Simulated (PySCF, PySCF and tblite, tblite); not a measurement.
# C5H7N3O: a path driven as rotation about a bond, and NMR exchange, part 2 of 2

PySCF and tblite. Atoms count from 0. Earlier steps stand in the parts before.

## 7. Shieldings, saddle of leg 1: CAM-B3LYP/pcSseg-1

What the job is given:

```
{"job": {"kind": "nmr", "xc": "CAM-B3LYP", "basis": "pcSseg-1", "pop": false}, "charge": 0, "multiplicity": 1}
C     -1.880439    -0.962879     0.119253
C     -1.482913     0.510731     0.213718
C     -0.228027     0.771956    -0.591901
N     -0.182781     1.362251    -1.668543
C      1.015772     0.229213     0.018451
N      2.201152     0.178414    -0.525265
C      2.958014    -0.374417     0.449030
N      2.292284    -0.649386     1.532573
O      1.023125    -0.261055     1.265878
H     -2.802397    -1.136349     0.668874
H     -1.106993    -1.599939     0.540951
H     -2.037256    -1.246307    -0.919255
H     -1.301840     0.772536     1.257438
H     -2.283724     1.136714    -0.180593
H     -0.188819     1.837095    -2.524758
H      4.004844    -0.568579     0.344150
```

What it wrote:

```text
coarse grid: 14048 points
cycle   1  E = -433.6878345688  dE =  1.979e+00  |g| = 7.018e-01  |ddm| = 3.760e+00
cycle   2  E = -433.6396505126  dE =  4.818e-02  |g| = 8.987e-01  |ddm| = 1.108e+00
cycle   3  E = -433.7916684566  dE = -1.520e-01  |g| = 1.054e-01  |ddm| = 7.002e-01
cycle   4  E = -433.7936264497  dE = -1.958e-03  |g| = 5.412e-02  |ddm| = 1.172e-01
cycle   5  E = -433.7942235749  dE = -5.971e-04  |g| = 1.640e-02  |ddm| = 5.387e-02
cycle   6  E = -433.7942680621  dE = -4.449e-05  |g| = 6.515e-03  |ddm| = 1.373e-02
cycle   7  E = -433.7942763923  dE = -8.330e-06  |g| = 1.676e-03  |ddm| = 6.325e-03
final grid: 137832 points
cycle   8  E = -433.8748024041  dE = -3.246e-05  |g| = 5.320e-03  |ddm| = 1.746e-02
cycle   9  E = -433.8747995562  dE =  2.848e-06  |g| = 6.798e-03  |ddm| = 7.600e-03
cycle  10  E = -433.8748080838  dE = -8.528e-06  |g| = 1.120e-03  |ddm| = 4.163e-03
cycle  11  E = -433.8748083247  dE = -2.408e-07  |g| = 1.911e-04  |ddm| = 8.435e-04
cycle  12  E = -433.8748083325  dE = -7.832e-09  |g| = 1.202e-04  |ddm| = 2.425e-04
cycle  13  E = -433.8748083356  dE = -3.073e-09  |g| = 2.562e-05  |ddm| = 1.083e-04
cycle  14  E = -433.8748083358  dE = -2.560e-10  |g| = 1.024e-05  |ddm| = 3.605e-05
converged SCF energy = -433.8748083358

GIAO shielding tensors (ppm)
atom      isotropic    diamagn.    paramagn.     s11        s22        s33       span
  0 C      171.005     246.265     -75.259    162.327    166.880    183.809     21.483
  1 C      140.723     248.503    -107.780    119.774    128.404    173.991     54.218
  2 C       35.310     249.471    -214.161    -52.052     44.566    113.415    165.467
  3 N     -184.223     323.770    -507.994   -819.118    -61.031    327.480   1146.598
  4 C        3.672     258.142    -254.470    -68.825      5.102     74.739    143.564
  5 N      -25.360     329.342    -354.701   -213.646    -83.027    220.594    434.240
  6 C       17.456     254.750    -237.294    -88.925     37.170    104.123    193.048
  7 N     -141.283     320.575    -461.858   -372.866   -104.554     53.570    426.436
  8 O      -80.649     401.703    -482.352   -250.823   -129.207    138.084    388.908
  9 H       30.374      28.144       2.230     26.723     27.053     37.347     10.624
 10 H       30.038      31.064      -1.025     25.091     30.602     34.422      9.331
 11 H       30.731      29.794       0.937     26.695     28.729     36.771     10.076
 12 H       28.210      31.059      -2.849     25.620     28.064     30.945      5.325
 13 H       29.593      30.085      -0.492     25.873     28.582     34.323      8.449
 14 H        7.403      32.910     -25.507    -21.266     20.452     23.024     44.290
 15 H       23.356      28.676      -5.320     21.407     23.162     25.500      4.094
```

Run time: 1.9 min. Hardware: 1 thread of Intel Xeon at 2.50GHz, shared host; peak memory 0.97 GiB.

In short: HOMO -8.01 eV, LUMO -0.68 eV; dipole 1.81 D.

## 8. Shieldings, end: CAM-B3LYP/pcSseg-1

What the job is given:

```
{"job": {"kind": "nmr", "xc": "CAM-B3LYP", "basis": "pcSseg-1", "pop": false}, "charge": 0, "multiplicity": 1}
C     -1.902219    -0.788872    -0.060879
C     -1.374618     0.646545     0.005573
C     -0.115417     0.782056    -0.809334
N      0.016252     1.346091    -1.928382
C      1.077684     0.164182    -0.229976
N      2.232982    -0.047169    -0.794648
C      2.949022    -0.631846     0.190045
N      2.285237    -0.776656     1.300435
O      1.062547    -0.264080     1.043610
H     -2.836926    -0.865986     0.488662
H     -1.188996    -1.482090     0.377595
H     -2.081239    -1.081224    -1.093699
H     -1.164688     0.907881     1.044458
H     -2.128354     1.333870    -0.386252
H     -0.835200     1.762877    -2.299948
H      3.964487    -0.947668     0.073319
```

What it wrote:

```text
coarse grid: 14048 points
cycle   1  E = -433.7275553857  dE =  1.924e+00  |g| = 6.925e-01  |ddm| = 3.783e+00
cycle   2  E = -433.6845647510  dE =  4.299e-02  |g| = 8.800e-01  |ddm| = 1.630e+00
cycle   3  E = -433.8317494200  dE = -1.472e-01  |g| = 1.041e-01  |ddm| = 8.393e-01
cycle   4  E = -433.8336280820  dE = -1.879e-03  |g| = 5.350e-02  |ddm| = 1.050e-01
cycle   5  E = -433.8341966755  dE = -5.686e-04  |g| = 1.716e-02  |ddm| = 5.884e-02
cycle   6  E = -433.8342463451  dE = -4.967e-05  |g| = 6.296e-03  |ddm| = 1.431e-02
cycle   7  E = -433.8342540001  dE = -7.655e-06  |g| = 1.821e-03  |ddm| = 5.552e-03
final grid: 137832 points
cycle   8  E = -433.9143681684  dE = -3.194e-05  |g| = 5.791e-03  |ddm| = 1.952e-02
cycle   9  E = -433.9143642626  dE =  3.906e-06  |g| = 7.577e-03  |ddm| = 8.527e-03
cycle  10  E = -433.9143748104  dE = -1.055e-05  |g| = 1.206e-03  |ddm| = 4.745e-03
cycle  11  E = -433.9143750964  dE = -2.860e-07  |g| = 1.876e-04  |ddm| = 8.935e-04
cycle  12  E = -433.9143751037  dE = -7.325e-09  |g| = 1.170e-04  |ddm| = 2.481e-04
cycle  13  E = -433.9143751066  dE = -2.812e-09  |g| = 2.663e-05  |ddm| = 1.266e-04
cycle  14  E = -433.9143751067  dE = -1.777e-10  |g| = 8.797e-06  |ddm| = 3.332e-05
converged SCF energy = -433.9143751067

GIAO shielding tensors (ppm)
atom      isotropic    diamagn.    paramagn.     s11        s22        s33       span
  0 C      170.041     246.957     -76.915    159.611    166.102    184.411     24.800
  1 C      145.600     251.025    -105.425    126.287    138.856    171.658     45.371
  2 C        9.502     250.473    -240.971   -127.056     34.272    121.290    248.346
  3 N     -122.616     315.956    -438.572   -507.219    -78.578    217.949    725.169
  4 C       -1.472     258.470    -259.942    -72.667     -6.821     75.071    147.738
  5 N      -27.038     329.680    -356.717   -221.244    -84.087    224.218    445.462
  6 C       16.973     255.154    -238.180    -88.278     36.502    102.695    190.973
  7 N     -144.833     320.784    -465.617   -376.041   -121.236     62.777    438.817
  8 O      -82.787     401.991    -484.778   -242.744   -141.338    135.721    378.465
  9 H       30.398      28.747       1.651     26.548     27.090     37.556     11.008
 10 H       30.259      31.487      -1.228     25.173     30.990     34.615      9.443
 11 H       30.816      30.234       0.582     26.858     28.917     36.674      9.816
 12 H       28.416      31.972      -3.556     25.464     27.764     32.018      6.554
 13 H       29.576      31.538      -1.962     25.963     28.516     34.249      8.286
 14 H       19.643      31.449     -11.806      7.980     24.139     26.810     18.830
 15 H       23.211      28.787      -5.576     21.261     23.107     25.265      4.004
```

Run time: 2 min. Hardware: 1 thread of Intel Xeon at 2.50GHz, shared host; peak memory 0.97 GiB.

This run: HOMO -9.39 eV, LUMO -0.83 eV; dipole 2.55 D.

## 9. The path in numbers

What the job is given:

```
{"job": {"smiles": "CCC(=N)c1ncno1", "charge": 0, "mult": 1, "motion": "rotation", "what": "imine", "atoms": [2, 3], "drives": [{"terms": [["t", [1, 2, 3, 14], 0.5], ["t", [4, 2, 3, 14], 0.5]], "by": 180, "n": 12}], "study": "path", "level": {"kind": "nmr", "xc": "CAM-B3LYP", "basis": "pcSseg-1"}, "fields": [600, 700, 800], "first": 1, "seed": 699, "kind": "path"}, "charge": 0, "multiplicity": 1}
C     -1.929656    -0.966327    -0.046451
C     -1.542623     0.512581     0.026639
C     -0.296025     0.774241    -0.758748
N     -0.340889     1.402902    -1.849213
C      0.958716     0.249654    -0.198547
N      2.131989     0.300331    -0.772672
C      2.939074    -0.285398     0.139569
N      2.313082    -0.673278     1.211957
O      1.021111    -0.330900     1.005612
H     -2.859432    -1.129565     0.491756
H     -1.161211    -1.592915     0.399884
H     -2.070608    -1.266771    -1.082026
H     -1.380214     0.794356     1.068949
H     -2.338017     1.125656    -0.396001
H      0.556332     1.512110    -2.318051
H      3.990774    -0.417734    -0.003223
```

What it wrote:

```text
stationary points (kcal/mol above the start)
  n  kind          group   xTB      DFT    lowest mode
  0  minimum      C1       0.00     0.00      52.2
  1  saddle       C1      22.65    28.55   -1077.3
  2  minimum      C1       3.47     3.66      30.4

GFN2-xTB energies: T/K, barrier G, reaction G (kcal/mol), k forward, k back (1/s)
 150.00    20.89     3.33   1.16e-18   8.34e-14
 200.00    20.86     3.32    6.7e-11   2.84e-07
 250.00    20.83     3.31   3.25e-06    0.00252
 298.15    20.79     3.29     0.0036      0.937
 350.00    20.74     3.28      0.818       91.6
 400.00    20.69     3.27       41.2   2.52e+03
 500.00    20.60     3.25   1.04e+04   2.72e+05

CAM-B3LYP/pcSseg-1 + D3(BJ) energies: T/K, barrier G, reaction G (kcal/mol), k forward, k back (1/s)
 150.00    26.78     3.52   3.01e-27   4.09e-22
 200.00    26.75     3.51   2.44e-17   1.67e-13
 250.00    26.72     3.50    2.3e-11   2.61e-08
 298.15    26.68     3.48   1.73e-07   6.18e-05
 350.00    26.63     3.47   0.000171     0.0251
 400.00    26.58     3.46     0.0249       1.93
 500.00    26.49     3.43       27.5        874
```

Barriers by level (kcal/mol; entropies in cal/(mol K)). Zero-point and thermal terms come from xTB in every row. ΔG‡ leaves symmetry out; the rate counts one path; effective ΔG‡, where given, is the barrier that would give that rate by Eyring's equation alone:

```tsv
level	ΔE‡	with zero-point	ΔH‡	ΔS‡	ΔG‡ (298 K)	ΔE of reaction	k at 298 K (1/s)	effective ΔG‡
GFN2-xTB	22.65	20.93	21.07	1.0	20.79	3.47	0.0036	20.79
CAM-B3LYP/pcSseg-1 + D3(BJ)	28.54	26.83	26.97	1.0	26.68	3.66	1.7e-07	26.68
```

Sites that the driver pairs across this motion, and where their lines would merge (no couplings; faster rotations or exchange between molecules can average them sooner):

```tsv
nucleus	sites: shielding (ppm)	proton frequency (MHz)	spread (Hz)	coalescence (K)	lines at 298 K
¹⁵N	N3: -106.2; N3 (end): -122.6	800	1333	not given	–
¹⁷O	O8: -73.2; O8 (end): -82.8	800	1046	not given	–
¹³C	C2: 13.9; C2 (end): 9.5	800	893	not given	–
¹³C	C1: 149.5; C1 (end): 145.6	800	782	not given	–
¹³C	C4: 1.6; C4 (end): -1.5	800	627	not given	–
¹H	H13: 28.92; H13 (end): 29.58	800	524	not given	–
¹⁵N	N5: -22.0; N5 (end): -27.0	800	406	not given	–
¹H	H14: 19.23; H14 (end): 19.64	800	333	not given	–
```

A dash: the driver gave no coalescence for this row (it judged the minor form too scarce).

Rows that set an atom against itself at the end compare its shielding in the two forms.

Lines of quadrupolar nuclei are broad, so their coalescence could hardly be seen.

## 10. Summary of results

The summary covers parts 1 to 2.

| quantity | value |
| --- | --- |
| barrier (CAM-B3LYP/pcSseg-1 + D3(BJ)) | ΔE‡ 28.5, ΔG‡(298 K) 26.7 kcal/mol |
| barrier (GFN2-xTB) | ΔE‡ 22.6 kcal/mol |
| rate at 298 K | 1.7e-07 s⁻¹ |
| end of the path | 3.7 kcal/mol from the start |

**Reading.** The saddle has a nearly straight angle, C2–N3–H14 (178°), which it lacks at the start: the motion passes through an in-plane inversion or a T-shaped form rather than a plain rotation or pyramidal inversion. DFT puts the top 28.5 kcal/mol above the start (xTB: 22.6); the rate from the DFT barrier is 1.7e-07 s⁻¹ at 298 K. An error of 1.4 kcal/mol changes that rate tenfold. The moving atom is hydrogen and the barrier is narrow, so tunnelling, which is left out, should speed the exchange.
